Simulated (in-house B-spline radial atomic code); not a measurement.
# Mt⁴⁺: ionisation energy by several methods

An exercise on one series of results from a longer session: the logs are not shown, and one member is left open.

The numbers are computed with in-house B-spline radial atomic code version 1 (non-relativistic, several functionals, spin-polarised, exact exchange averaged over the configuration; spherical all-electron atom at the radial basis limit), except any that are marked as measured or tabulated.

### Starting point

- element: meitnerium (Z = 109)
- charge: +4
- electrons: 105
- configuration: [Rn] 5f14 6d5
- nucleus: point

Outer shells as boxes (Hund's rule):

[Rn] 5f14 6d5
```
[Rn] core
5f [↑↓][↑↓][↑↓][↑↓][↑↓][↑↓][↑↓]
6d [↑ ][↑ ][↑ ][↑ ][↑ ]
```

Where spins are not typed, each open shell is filled with up spins first.

The first run:

Settings of the run:

```ini
Z = 109
electrons = 105.0
configuration = [Rn] 5f14 6d5
hamiltonian = nr
method = r2scan0
spin_polarised = True
exact_exchange = averaged over the configuration
```

Command:

```console
python run_scf.py task.json out
```

task.json lists these runs, among others, and the program works through them in turn.

Steps of the session up to this table: r2SCAN0; ωB97X; HSE06; B97-1; M06-2X; BHandHLYP.

One of the session's tables, all rows but one given; the rest of the session is left out.

| method | ΔSCF (eV) |
| --- | --- |
| r2SCAN0 | 56.352 |
| B97-1 | 55.796 |
| M06-2X | 55.493 |
| BHandHLYP | 55.885 |
| ωB97X | 55.599 |
| HSE06 | ? |

Q: Estimate the row for HSE06 from the others.

The run gave: ΔSCF (eV): 56.004. In the column «ΔSCF (eV)» it lies between BHandHLYP (55.885) and r2SCAN0 (56.352).

Caveats from the session: These runs leave out relativity, which matters at this nuclear charge.

Timing: 6 timed runs behind this took 0.89 to 5.7 s of wall time each (median 1.1 s), on one thread (processor not recorded).
